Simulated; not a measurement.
# In2Cl3: a trial structure relaxed, part 2 of 3

Aim: relax In2Cl3 from this start, A-type sesquioxide type (P-3m1, No. 164), and see where it ends.

DFT PBE, scalar-relativistic, plane waves, PAW.

## Step 4: Full relaxation

File input.yaml:

```yaml
crystal:
  lattice:
    - [4.609474032, 0.0, 0.0]
    - [-2.304737016, 3.9919216098, 0.0]
    - [0.0, 0.0, 8.1248919447]
  atoms:
    - { symbol: In, position: [0.3333333333, 0.6666666667, 0.207117124] }
    - { symbol: In, position: [0.6666666667, 0.3333333333, 0.792882876] }
    - { symbol: Cl, position: [0.0, 0.0, 0.0] }
    - { symbol: Cl, position: [0.3333333333, 0.6666666667, 0.6625294092] }
    - { symbol: Cl, position: [0.6666666667, 0.3333333333, 0.3374705908] }
basis:
  ecutwfc: 420
kpoints:
  mp_grid: { grid: [12, 12, 6] }
hamiltonian:
  xc: pbe
scf:
  occupations: { method: gaussian, width: 0.1 }
output:
  forces: true
  stress: true
  eigenvalues: true
relax:
  adjacent_minimum: "off"
  f_tol: 0.01
  max_steps: 80
  cell: { stress_tol: 0.05 }
```

Run with:

```sh
dft run input.yaml --threads 1 --pin off --max-ram 2560MiB --backend cpu --events-out ev --progress --plain --runs-dir out
```

The program printed:

```text
Warning: RAYON_NUM_THREADS=1 ignored (pool sized by the plan → 1); use --threads N
[... 9 set-up lines as earlier in the session ...]
Crystal: 5 atoms, lattice volume = 149.503 Å³
Basis set: ecut = 420 eV, 2925 PW (Γ), exchange–correlation on 64×64×120 points (8 copies of the dense FFT grid, shifted against one another)
Bands: 29, of which v1, the nominal top of the filled ones, is band 24 counted from 1 (23 counted from 0)
[... 1 set-up line as earlier in the session ...]
Space group: P-3m1 (ITA 164), of the structure as read, at distance tolerance 5.3e-5 Å
k-points: 100 of 864
[... 8 set-up lines as earlier in the session ...]
SCF iter   1: F=—  HF=-14438.094080 eV  |F-HF|=—  |Δ(HF+E_count)|=         —  Δρ=3.03e-3  dr2=1.58e-2  ethr=1.77e-3  ⟨swp⟩=7.0  Hψ=12905  notcnv=0
preconditioner: auto → LDOS  [metal: Δε(μ)=0.023 eV  Ē_g=13.040 eV  σ=0.100 eV  W_gap=0.13  n_scr=34 (ndim 8)  ℏωp=20.8 eV  f_vac=0.081  D(μ)=2.22/eV (n_scr^D=10)  β→1.0]
SCF iter   2: F=—  HF=-14438.088487 eV  |F-HF|=—  |Δ(HF+E_count)|=   5.59e-3  Δρ=9.21e-4  dr2=1.83e-3  ethr=3.36e-5  ⟨swp⟩=2.1  Hψ=6029  notcnv=0
SCF iter   3: F=—  HF=-14438.088170 eV  |F-HF|=—  |Δ(HF+E_count)|=   3.17e-4  Δρ=4.67e-4  dr2=6.30e-4  ethr=3.90e-6  ⟨swp⟩=2.0  Hψ=4859  notcnv=0
SCF iter   4: F=—  HF=-14438.088006 eV  |F-HF|=—  |Δ(HF+E_count)|=   1.63e-4  Δρ=2.77e-4  dr2=1.37e-4  ethr=1.34e-6  ⟨swp⟩=2.0  Hψ=4861  notcnv=0
SCF iter   5: F=—  HF=-14438.087965 eV  |F-HF|=—  |Δ(HF+E_count)|=   4.16e-5  Δρ=6.25e-5  dr2=7.01e-6  ethr=2.93e-7  ⟨swp⟩=2.0  Hψ=4860  notcnv=0
SCF iter   6: F=—  HF=-14438.087963 eV  |F-HF|=—  |Δ(HF+E_count)|=   2.04e-6  Δρ=1.78e-5  dr2=8.62e-7  ethr=1.49e-8  ⟨swp⟩=2.0  Hψ=4854  notcnv=0
SCF iter   7: F=-14438.087963 eV  HF=-14438.087963 eV  |F-HF|=3.95e-9  |Δ(HF+E_count)|=   6.50e-8  Δρ=4.05e-6  dr2=3.04e-8  ethr=2.13e-10  ⟨swp⟩=7.2  Hψ=16062  notcnv=0
SCF 1 converged in 7 iterations: F = -14438.087963 eV  dr2 = 3.04e-8
relax step   1: F+E_penalty+E_count = -14438.08796278 eV  Δ(F+E_penalty+E_count) = +0.000e0 eV  max|allowed force component| = 5.078e-3 eV/Å  Δτ_max = 0.0000 Å  P = +0.154 GPa  Ω = 149.503 Å³  (7 SCF iters, dr2 threshold 1.00e-7 eV, accepted)
Crystal: 5 atoms, lattice volume = 150.873 Å³
Basis set: ecut = 420 eV, 2949 PW (Γ), exchange–correlation on 64×64×120 points (8 copies of the dense FFT grid, shifted against one another)
[... 2 set-up lines as earlier in the session ...]
iter 1 solved again at ethr=2.08e-6 eV; its pass at ethr=3.10e-3 eV (dr2=9.77e-4 eV) is discarded
SCF iter   1: F=—  HF=-14438.090715 eV  |F-HF|=—  |Δ(HF+E_count)|=         —  Δρ=6.65e-4  dr2=7.38e-4  ethr=2.08e-6  ⟨swp⟩=3.0  Hψ=16709  notcnv=0
preconditioner: auto → LDOS  [metal: Δε(μ)=0.031 eV  Ē_g=13.027 eV  σ=0.100 eV  W_gap=0.17  n_scr=34 (ndim 8)  ℏωp=20.7 eV  f_vac=0.083  D(μ)=2.23/eV (n_scr^D=10)  β→1.0]
SCF iter   2: F=—  HF=-14438.090669 eV  |F-HF|=—  |Δ(HF+E_count)|=   4.61e-5  Δρ=5.41e-4  dr2=5.68e-4  ethr=1.57e-6  ⟨swp⟩=2.0  Hψ=5171  notcnv=0
SCF iter   3: F=—  HF=-14438.090478 eV  |F-HF|=—  |Δ(HF+E_count)|=   1.91e-4  Δρ=1.11e-4  dr2=2.77e-5  ethr=1.21e-6  ⟨swp⟩=2.0  Hψ=4960  notcnv=0
SCF iter   4: F=—  HF=-14438.090470 eV  |F-HF|=—  |Δ(HF+E_count)|=   8.18e-6  Δρ=4.67e-5  dr2=7.71e-6  ethr=5.90e-8  ⟨swp⟩=2.0  Hψ=4951  notcnv=0
SCF iter   5: F=—  HF=-14438.090468 eV  |F-HF|=—  |Δ(HF+E_count)|=   1.94e-6  Δρ=1.95e-5  dr2=1.06e-6  ethr=1.64e-8  ⟨swp⟩=2.0  Hψ=4948  notcnv=0
SCF iter   6: F=-14438.090468 eV  HF=-14438.090468 eV  |F-HF|=2.17e-8  |Δ(HF+E_count)|=   2.46e-7  Δρ=4.73e-6  dr2=4.14e-8  ethr=7.12e-10  ⟨swp⟩=6.5  Hψ=11940  notcnv=0
SCF 2 converged in 6 iterations: F = -14438.090468 eV  dr2 = 4.14e-8
relax step   2: F+E_penalty+E_count = -14438.09046764 eV  Δ(F+E_penalty+E_count) = -2.505e-3 eV  max|allowed force component| = 1.063e-2 eV/Å  Δτ_max = 0.0149 Å  P = +0.052 GPa  Ω = 150.873 Å³  energy of the carried Pulay correction = -1.566e-4 eV  (6 SCF iters, dr2 threshold 3.35e-7 eV, accepted)
Crystal: 5 atoms, lattice volume = 155.631 Å³
Basis set: ecut = 420 eV, 3047 PW (Γ), exchange–correlation on 64×64×120 points (8 copies of the dense FFT grid, shifted against one another)
iter 1 solved again at ethr=1.81e-5 eV; its pass at ethr=3.10e-3 eV (dr2=8.51e-3 eV) is discarded
SCF iter   1: F=—  HF=-14438.102658 eV  |F-HF|=—  |Δ(HF+E_count)|=         —  Δρ=2.05e-3  dr2=8.87e-3  ethr=1.81e-5  ⟨swp⟩=1.6  Hψ=17753  notcnv=0
preconditioner: auto → LDOS  [metal: Δε(μ)=0.006 eV  Ē_g=12.989 eV  σ=0.100 eV  W_gap=0.03  n_scr=36 (ndim 8)  ℏωp=20.4 eV  f_vac=0.091  D(μ)=2.35/eV (n_scr^D=10)  β→1.0]
SCF iter   2: F=—  HF=-14438.103217 eV  |F-HF|=—  |Δ(HF+E_count)|=   5.59e-4  Δρ=1.88e-3  dr2=9.45e-3  ethr=1.81e-5  ⟨swp⟩=2.0  Hψ=5673  notcnv=0
SCF iter   3: F=—  HF=-14438.100596 eV  |F-HF|=—  |Δ(HF+E_count)|=   2.62e-3  Δρ=3.91e-4  dr2=3.93e-4  ethr=1.81e-5  ⟨swp⟩=2.0  Hψ=4960  notcnv=0
SCF iter   4: F=—  HF=-14438.100518 eV  |F-HF|=—  |Δ(HF+E_count)|=   7.75e-5  Δρ=1.26e-4  dr2=5.07e-5  ethr=8.35e-7  ⟨swp⟩=2.9  Hψ=4949  notcnv=0
SCF iter   5: F=—  HF=-14438.100518 eV  |F-HF|=—  |Δ(HF+E_count)|=   6.92e-7  Δρ=7.78e-5  dr2=1.33e-5  ethr=1.08e-7  ⟨swp⟩=2.9  Hψ=5641  notcnv=0
SCF iter   6: F=-14438.100514 eV  HF=-14438.100514 eV  |F-HF|=4.58e-8  |Δ(HF+E_count)|=   4.12e-6  Δρ=9.23e-6  dr2=1.34e-7  ethr=4.52e-10  ⟨swp⟩=4.7  Hψ=14556  notcnv=0
SCF 3 converged in 6 iterations: F = -14438.100514 eV  dr2 = 1.34e-7
relax step   3: F+E_penalty+E_count = -14438.10051366 eV  Δ(F+E_penalty+E_count) = -1.005e-2 eV  max|allowed force component| = 2.788e-2 eV/Å  Δτ_max = 0.0238 Å  P = -0.259 GPa  Ω = 155.631 Å³  energy of the carried Pulay correction = -6.868e-4 eV  (6 SCF iters, dr2 threshold 2.12e-7 eV, accepted)
Crystal: 5 atoms, lattice volume = 159.301 Å³
Basis set: ecut = 420 eV, 3073 PW (Γ), exchange–correlation on 64×64×120 points (8 copies of the dense FFT grid, shifted against one another)
iter 1 solved again at ethr=8.13e-5 eV; its pass at ethr=3.10e-3 eV (dr2=3.82e-2 eV) is discarded
SCF iter   1: F=—  HF=-14438.118617 eV  |F-HF|=—  |Δ(HF+E_count)|=         —  Δρ=4.11e-3  dr2=3.82e-2  ethr=8.13e-5  ⟨swp⟩=1.1  Hψ=17625  notcnv=0
preconditioner: auto → LDOS  [metal: Δε(μ)=0.048 eV  Ē_g=13.016 eV  σ=0.100 eV  W_gap=0.26  n_scr=36 (ndim 8)  ℏωp=20.2 eV  f_vac=0.117  D(μ)=2.41/eV (n_scr^D=10)  β→1.0]
SCF iter   2: F=—  HF=-14438.123724 eV  |F-HF|=—  |Δ(HF+E_count)|=   5.11e-3  Δρ=4.32e-3  dr2=4.94e-2  ethr=8.13e-5  ⟨swp⟩=2.4  Hψ=5792  notcnv=0
SCF iter   3: F=—  HF=-14438.108557 eV  |F-HF|=—  |Δ(HF+E_count)|=   1.52e-2  Δρ=5.71e-4  dr2=7.00e-4  ethr=8.13e-5  ⟨swp⟩=2.0  Hψ=5498  notcnv=0
SCF iter   4: F=—  HF=-14438.108465 eV  |F-HF|=—  |Δ(HF+E_count)|=   9.23e-5  Δρ=1.60e-4  dr2=6.95e-5  ethr=1.49e-6  ⟨swp⟩=2.0  Hψ=4960  notcnv=0
SCF iter   5: F=—  HF=-14438.108448 eV  |F-HF|=—  |Δ(HF+E_count)|=   1.67e-5  Δρ=5.84e-5  dr2=1.66e-5  ethr=1.48e-7  ⟨swp⟩=2.0  Hψ=4179  notcnv=0
SCF iter   6: F=—  HF=-14438.108445 eV  |F-HF|=—  |Δ(HF+E_count)|=   3.41e-6  Δρ=1.77e-5  dr2=1.30e-6  ethr=3.53e-8  ⟨swp⟩=2.0  Hψ=3510  notcnv=0
SCF iter   7: F=-14438.108444 eV  HF=-14438.108444 eV  |F-HF|=8.71e-9  |Δ(HF+E_count)|=   2.69e-7  Δρ=2.73e-6  dr2=2.14e-8  ethr=7.48e-10  ⟨swp⟩=7.0  Hψ=12996  notcnv=0
SCF 4 converged in 7 iterations: F = -14438.108444 eV  dr2 = 2.14e-8
relax step   4: F+E_penalty+E_count = -14438.10844427 eV  Δ(F+E_penalty+E_count) = -7.931e-3 eV  max|allowed force component| = 1.692e-2 eV/Å  Δτ_max = 0.0569 Å  P = -0.195 GPa  Ω = 159.301 Å³  energy of the carried Pulay correction = -1.082e-3 eV  (7 SCF iters, dr2 threshold 3.51e-7 eV, accepted)
Crystal: 5 atoms, lattice volume = 160.751 Å³
Basis set: ecut = 420 eV, 3133 PW (Γ), exchange–correlation on 64×64×120 points (8 copies of the dense FFT grid, shifted against one another)
iter 1 solved again at ethr=3.54e-5 eV; its pass at ethr=3.10e-3 eV (dr2=1.66e-2 eV) is discarded
SCF iter   1: F=—  HF=-14438.113731 eV  |F-HF|=—  |Δ(HF+E_count)|=         —  Δρ=2.62e-3  dr2=1.66e-2  ethr=3.54e-5  ⟨swp⟩=1.6  Hψ=16841  notcnv=0
preconditioner: auto → LDOS  [metal: Δε(μ)=0.069 eV  Ē_g=13.047 eV  σ=0.100 eV  W_gap=0.36  n_scr=36 (ndim 8)  ℏωp=20.1 eV  f_vac=0.134  D(μ)=2.44/eV (n_scr^D=10)  β→1.0]
SCF iter   2: F=—  HF=-14438.115812 eV  |F-HF|=—  |Δ(HF+E_count)|=   2.08e-3  Δρ=2.78e-3  dr2=2.05e-2  ethr=3.53e-5  ⟨swp⟩=2.1  Hψ=5733  notcnv=0
SCF iter   3: F=—  HF=-14438.109532 eV  |F-HF|=—  |Δ(HF+E_count)|=   6.28e-3  Δρ=3.90e-4  dr2=3.46e-4  ethr=3.53e-5  ⟨swp⟩=2.0  Hψ=4958  notcnv=0
SCF iter   4: F=—  HF=-14438.109476 eV  |F-HF|=—  |Δ(HF+E_count)|=   5.59e-5  Δρ=9.44e-5  dr2=2.79e-5  ethr=7.36e-7  ⟨swp⟩=2.0  Hψ=4960  notcnv=0
SCF iter   5: F=—  HF=-14438.109474 eV  |F-HF|=—  |Δ(HF+E_count)|=   1.99e-6  Δρ=3.80e-5  dr2=8.41e-6  ethr=5.93e-8  ⟨swp⟩=2.0  Hψ=4645  notcnv=0
SCF iter   6: F=—  HF=-14438.109473 eV  |F-HF|=—  |Δ(HF+E_count)|=   1.59e-6  Δρ=1.01e-5  dr2=5.55e-7  ethr=1.79e-8  ⟨swp⟩=2.0  Hψ=3474  notcnv=0
SCF iter   7: F=-14438.109473 eV  HF=-14438.109473 eV  |F-HF|=3.49e-9  |Δ(HF+E_count)|=   8.61e-8  Δρ=1.92e-6  dr2=9.44e-9  ethr=3.42e-10  ⟨swp⟩=5.6  Hψ=11415  notcnv=0
SCF 5 converged in 7 iterations: F = -14438.109473 eV  dr2 = 9.44e-9
relax step   5: F+E_penalty+E_count = -14438.10947266 eV  Δ(F+E_penalty+E_count) = -1.028e-3 eV  max|allowed force component| = 3.602e-3 eV/Å  Δτ_max = 0.0349 Å  P = -0.039 GPa  Ω = 160.751 Å³  energy of the carried Pulay correction = -1.234e-3 eV  (7 SCF iters, dr2 threshold 1.61e-7 eV, accepted)
Crystal: 5 atoms, lattice volume = 158.862 Å³
Basis set: ecut = 420 eV, 3097 PW (Γ), exchange–correlation on 64×64×120 points (8 copies of the dense FFT grid, shifted against one another)
iter 1 solved again at ethr=5.68e-6 eV; its pass at ethr=3.10e-3 eV (dr2=2.67e-3 eV) is discarded
SCF iter   1: F=—  HF=-14438.110772 eV  |F-HF|=—  |Δ(HF+E_count)|=         —  Δρ=1.11e-3  dr2=2.45e-3  ethr=5.68e-6  ⟨swp⟩=2.2  Hψ=15881  notcnv=0
preconditioner: auto → LDOS  [metal: Δε(μ)=0.055 eV  Ē_g=13.070 eV  σ=0.100 eV  W_gap=0.29  n_scr=36 (ndim 8)  ℏωp=20.2 eV  f_vac=0.121  D(μ)=2.41/eV (n_scr^D=10)  β→1.0]
SCF iter   2: F=—  HF=-14438.110842 eV  |F-HF|=—  |Δ(HF+E_count)|=   7.02e-5  Δρ=1.08e-3  dr2=2.70e-3  ethr=5.21e-6  ⟨swp⟩=2.0  Hψ=5175  notcnv=0
SCF iter   3: F=—  HF=-14438.109950 eV  |F-HF|=—  |Δ(HF+E_count)|=   8.92e-4  Δρ=1.53e-4  dr2=4.87e-5  ethr=5.21e-6  ⟨swp⟩=2.0  Hψ=4958  notcnv=0
SCF iter   4: F=—  HF=-14438.109940 eV  |F-HF|=—  |Δ(HF+E_count)|=   9.46e-6  Δρ=6.69e-5  dr2=1.69e-5  ethr=1.04e-7  ⟨swp⟩=2.2  Hψ=4175  notcnv=0
SCF iter   5: F=—  HF=-14438.109941 eV  |F-HF|=—  |Δ(HF+E_count)|=   7.15e-7  Δρ=2.86e-5  dr2=2.14e-6  ethr=3.59e-8  ⟨swp⟩=2.0  Hψ=4931  notcnv=0
SCF iter   6: F=—  HF=-14438.109942 eV  |F-HF|=—  |Δ(HF+E_count)|=   6.50e-7  Δρ=6.79e-6  dr2=7.10e-8  ethr=4.55e-9  ⟨swp⟩=2.0  Hψ=3947  notcnv=0
SCF iter   7: F=-14438.109942 eV  HF=-14438.109942 eV  |F-HF|=2.74e-9  |Δ(HF+E_count)|=   2.08e-9  Δρ=1.51e-6  dr2=4.97e-9  ethr=2.55e-11  ⟨swp⟩=6.0  Hψ=13798  notcnv=0
SCF 6 converged in 7 iterations: F = -14438.109942 eV  dr2 = 4.97e-9
relax step   6: F+E_penalty+E_count = -14438.10994181 eV  Δ(F+E_penalty+E_count) = -4.692e-4 eV  max|allowed force component| = 1.189e-2 eV/Å  Δτ_max = 0.0188 Å  P = +0.084 GPa  Ω = 158.862 Å³  energy of the carried Pulay correction = -1.032e-3 eV  (7 SCF iters, dr2 threshold 1.20e-8 eV, accepted)
Crystal: 5 atoms, lattice volume = 159.264 Å³
iter 1 solved again at ethr=2.33e-7 eV; its pass at ethr=3.10e-3 eV (dr2=1.09e-4 eV) is discarded
SCF iter   1: F=—  HF=-14438.110057 eV  |F-HF|=—  |Δ(HF+E_count)|=         —  Δρ=1.53e-4  dr2=9.14e-5  ethr=2.33e-7  ⟨swp⟩=2.5  Hψ=14624  notcnv=0
preconditioner: auto → LDOS  [metal: Δε(μ)=0.056 eV  Ē_g=13.051 eV  σ=0.100 eV  W_gap=0.30  n_scr=36 (ndim 8)  ℏωp=20.2 eV  f_vac=0.123  D(μ)=2.43/eV (n_scr^D=10)  β→1.0]
SCF iter   2: F=—  HF=-14438.110034 eV  |F-HF|=—  |Δ(HF+E_count)|=   2.22e-5  Δρ=1.14e-4  dr2=2.73e-5  ethr=1.94e-7  ⟨swp⟩=2.0  Hψ=4960  notcnv=0
SCF iter   3: F=—  HF=-14438.110029 eV  |F-HF|=—  |Δ(HF+E_count)|=   5.66e-6  Δρ=5.08e-5  dr2=1.02e-5  ethr=5.81e-8  ⟨swp⟩=2.0  Hψ=5056  notcnv=0
SCF iter   4: F=—  HF=-14438.110029 eV  |F-HF|=—  |Δ(HF+E_count)|=   3.33e-7  Δρ=2.10e-5  dr2=1.48e-6  ethr=2.17e-8  ⟨swp⟩=2.8  Hψ=5001  notcnv=0
SCF iter   5: F=—  HF=-14438.110028 eV  |F-HF|=—  |Δ(HF+E_count)|=   4.66e-7  Δρ=7.37e-6  dr2=1.97e-7  ethr=3.15e-9  ⟨swp⟩=3.0  Hψ=5234  notcnv=0
SCF iter   6: F=-14438.110028 eV  HF=-14438.110028 eV  |F-HF|=5.82e-11  |Δ(HF+E_count)|=   4.30e-8  Δρ=1.26e-6  dr2=1.92e-9  ethr=5.20e-11  ⟨swp⟩=3.5  Hψ=12070  notcnv=0
SCF 7 converged in 6 iterations: F = -14438.110028 eV  dr2 = 1.92e-9
relax step   7: F+E_penalty+E_count = -14438.11002799 eV  Δ(F+E_penalty+E_count) = -8.619e-5 eV  max|allowed force component| = 5.748e-3 eV/Å  Δτ_max = 0.0038 Å  P = -0.014 GPa  Ω = 159.264 Å³  energy of the carried Pulay correction = -1.076e-3 eV  (6 SCF iters, dr2 threshold 2.44e-8 eV, accepted)
Basis set: ecut = 420 eV, 3097 PW (Γ), exchange–correlation on 60×60×128 points (8 copies of the dense FFT grid, shifted against one another)
[... 1 set-up line as earlier in the session ...]
iter 1 solved again at ethr=1.21e-7 eV; its pass at ethr=3.10e-3 eV (dr2=5.70e-5 eV) is discarded
SCF iter   1: F=—  HF=-14438.111857 eV  |F-HF|=—  |Δ(HF+E_count)|=         —  Δρ=1.25e-4  dr2=2.62e-6  ethr=1.21e-7  ⟨swp⟩=3.1  Hψ=20522  notcnv=0
preconditioner: auto → LDOS  [metal: Δε(μ)=0.056 eV  Ē_g=13.052 eV  σ=0.100 eV  W_gap=0.30  n_scr=36 (ndim 8)  ℏωp=20.2 eV  f_vac=0.123  D(μ)=2.43/eV (n_scr^D=10)  β→1.0]
SCF iter   2: F=—  HF=-14438.112079 eV  |F-HF|=—  |Δ(HF+E_count)|=   2.23e-4  Δρ=9.00e-6  dr2=8.91e-8  ethr=5.57e-9  ⟨swp⟩=2.0  Hψ=5264  notcnv=0
SCF iter   3: F=—  HF=-14438.112080 eV  |F-HF|=—  |Δ(HF+E_count)|=   6.40e-8  Δρ=5.07e-6  dr2=6.20e-8  ethr=1.90e-10  ⟨swp⟩=2.1  Hψ=5242  notcnv=0
SCF iter   4: F=—  HF=-14438.112080 eV  |F-HF|=—  |Δ(HF+E_count)|=   1.72e-8  Δρ=1.46e-6  dr2=2.59e-9  ethr=1.32e-10  ⟨swp⟩=2.0  Hψ=4955  notcnv=0
SCF iter   5: F=—  HF=-14438.112080 eV  |F-HF|=—  |Δ(HF+E_count)|=  7.75e-10  Δρ=3.40e-7  dr2=2.06e-10  ethr=5.51e-12  ⟨swp⟩=2.0  Hψ=4705  notcnv=0
SCF iter   6: F=-14438.112080 eV  HF=-14438.112080 eV  |F-HF|=3.64e-12  |Δ(HF+E_count)|=  5.09e-11  Δρ=9.18e-8  dr2=1.40e-11  ethr=1.00e-12  ⟨swp⟩=4.4  Hψ=10589  notcnv=0
SCF 8 converged in 6 iterations: F = -14438.112080 eV  dr2 = 1.40e-11
relax step   8: F+E_penalty+E_count = -14438.11207952 eV  Δ(F+E_penalty+E_count) = -2.052e-3 eV  max|allowed force component| = 5.867e-3 eV/Å  Δτ_max = 0.0000 Å  P = +0.004 GPa  Ω = 159.264 Å³  stress off target by 4.42e-2 GPa  SCF on the basis re-selected at this cell (its energy is not comparable with the rows above)  (6 SCF iters)
basis re-selected at this cell: Δ(F+E_penalty+E_count) = -2.052e-3 eV, ΔP = +0.018 GPa vs the last step (what re-selecting the basis moved, of the pressure what is left beyond the Pulay correction that the steps carried, after the strain that the cell walked since its last selection, with what the two solves' SCF thresholds leave and, on support functions, any second-order correction that the steps lacked; it is no measure of the basis error at this ecutwfc). The dense FFT grid was sized anew with the basis: this SCF ran on 30×30×64 points, the steps before it on 32×32×60, so part of this shift can come from that change (see relax.cell in the input reference). This SCF's stress stands 4.42e-2 GPa from its target on what of the cell is left free (relax.cell.stress_tol is 5.00e-2 GPa) and its largest allowed force component is 5.87e-3 eV/Å (relax.f_tol is 1.00e-2 eV/Å): within both
SCF converged after 6 iterations
Free energy (F): -14438.112080 eV
Harris-Foulkes:  -14438.112080 eV  (|F-HF|=3.64e-12)
Internal energy: -14438.099943 eV  (E = F + TS)
E sigma→0 (E₀):  -14438.106011 eV
Entropy (-TS):   -0.012137 eV (-2.427 meV/atom)
Fermi energy:    3.575739 eV
--- Per-component energies (eV) ---
  E_band       = -262.020258
  E_kinetic    = 959.069877
  E_local      = -3887.849688  (includes V_loc(G=0)·N_el)
  E_nonlocal   = 818.846447
  E_hartree    = 1496.942551
  E_xc         = -751.098123
  E_vxc        = -562.307003  (∫ρ·V_xc dr)
  E_paw        = -10279.223809  (= ΣΔE_a)
  E_vpaw       = -583.665403  (= ΣTr[D̂ρ^β])
  E_aug_tail   = 0.000323  (compensation charges beyond the density's cutoff)
  E_ewald      = -2794.787521
  E_smearing   = -0.012137  (= −TS)
  E_closure    = -0.000000  (closes the sum)
  Σ components = -14438.112080   (vs F -14438.112080, Δ=0.00e0)
--- Forces (eV/Å), atoms counted from 1 ---
  atom   1  In    -0.00000000    -0.00000000     0.00586730
  atom   2  In     0.00000000     0.00000000    -0.00586730
  atom   3  Cl    -0.00000000    -0.00000000     0.00000000
  atom   4  Cl    -0.00000000    -0.00000000     0.00566732
  atom   5  Cl     0.00000000     0.00000000    -0.00566732
  max |Σ_I F_I| component: 1.85e-17 eV/Å
--- Stress (GPa, compression-positive) ---
       -0.016711       0.000000       0.000000
        0.000000      -0.016711      -0.000000
        0.000000      -0.000000       0.044207
  P = ⅓ Tr σ = 0.0036 GPa (0.036 kbar)
--- Band table (eV; the first three rows and the last of 100) ---
  k-point 0: bands = ["-11.5651", "-11.1867", "-11.1685", "-10.2593", "-10.2593", "-10.2519", "-10.2519", "-10.2327", "-10.2327", "-10.2253", "-10.2221", "-10.2221", "-10.2122", "-1.3488", "-0.5610", "0.5009", "0.5009", "0.7058", "0.7058", "0.8062", "0.8062", "1.3144", "1.8671", "3.2856", "5.6815", "7.6928", "7.6928", "7.9581", "8.6985"]
  k-point 1: bands = ["-11.5619", "-11.2189", "-11.1393", "-10.2594", "-10.2594", "-10.2518", "-10.2518", "-10.2327", "-10.2327", "-10.2247", "-10.2221", "-10.2221", "-10.2129", "-1.3538", "-0.5407", "0.5007", "0.5007", "0.7083", "0.7083", "0.8038", "0.8038", "1.1869", "2.0382", "3.2231", "5.6731", "7.6729", "7.6729", "7.9383", "8.7357"]
  k-point 2: bands = ["-11.5551", "-11.2509", "-11.1138", "-10.2595", "-10.2595", "-10.2517", "-10.2517", "-10.2327", "-10.2327", "-10.2232", "-10.2221", "-10.2221", "-10.2147", "-1.3635", "-0.4983", "0.5004", "0.5004", "0.7137", "0.7137", "0.7986", "0.7986", "1.0127", "2.3412", "3.0541", "5.6578", "7.6363", "7.6363", "7.8984", "8.8078"]
  k-point 99: bands = ["-11.4610", "-11.2744", "-11.2744", "-10.2497", "-10.2416", "-10.2416", "-10.2271", "-10.2239", "-10.2239", "-10.2152", "-10.1276", "-9.9855", "-9.9855", "-1.6706", "-1.6706", "-0.5646", "-0.0448", "-0.0448", "0.1539", "0.8468", "0.8585", "0.8585", "3.5672", "3.5672", "7.6344", "7.8976", "7.8976", "8.3819", "8.3819"]
--- Relaxed structure (7 steps of the walk, 7 accepted, 1 SCFs on fresh bases) ---
  F+E_penalty+E_count = -14438.11207952 eV   max|allowed force component| = 5.867e-3 eV/Å   (the final SCF, on the basis selected at the relaxed cell)
  cell:  # Å, volume = 159.2642 Å³
    - [4.487923668655938, -2.498190453016453e-32, 5.755864460835003e-17]
    - [-2.243961834327969, 3.8866559073014986, -2.8779322304175e-17]
    - [1.0145577666333612e-16, -2.201718389898871e-32, 9.130544829383481]
  atoms:
    - { symbol: In, position: [0.33333333333333337, 0.6666666666666667, 0.1939667881324111] }
    - { symbol: In, position: [0.6666666666666667, 0.33333333333333337, 0.806033211867589] }
    - { symbol: Cl, position: [7.955582443928745e-34, -3.6988358866382326e-35, -3.416116276319753e-19] }
    - { symbol: Cl, position: [0.33333333333333337, 0.6666666666666667, 0.674397904793128] }
    - { symbol: Cl, position: [0.6666666666666667, 0.33333333333333337, 0.32560209520687244] }
```

Run time: 2.7 min. Hardware: 1 thread of AMD EPYC 7B13 (Zen 3), shared host; peak memory 0.68 GiB.

Step by step:

```
step  E - E(step 1) (eV/cell)  largest force component (eV/Å)  pressure (GPa)  volume (Å³)
   1                   0.0000                          0.0051            0.15       149.50
   2                  -0.0025                          0.0106            0.05       150.87
   3                  -0.0126                          0.0279           -0.26       155.63
   4                  -0.0205                          0.0169           -0.19       159.30
   5                  -0.0215                          0.0036           -0.04       160.75
   6                  -0.0220                          0.0119            0.08       158.86
   7                  -0.0221                          0.0057           -0.01       159.26
   8                  -0.0241                          0.0059            0.00       159.26
```

Step 1 is the start. Step 8 repeats the geometry before it on a plane-wave basis chosen anew for that cell, so its energy need not be comparable with the rows above.

|  | before | after | change |
| --- | --- | --- | --- |
| a (Å) | 4.609 | 4.488 | -2.6 % |
| b (Å) | 4.609 | 4.488 | -2.6 % |
| c (Å) | 8.125 | 9.131 | +12.4 % |
| volume (Å³/atom) | 29.90 | 31.85 | +6.5 % |
| shortest distance (Å) | 2.864 | 2.856 | -0.3 % |
| space group (0.01 Å) | P-3m1 | P-3m1 | same |

The run keeps the 12 symmetry operations of the start, so it could not have lowered the symmetry.

(Continued in part 3 of 3.)
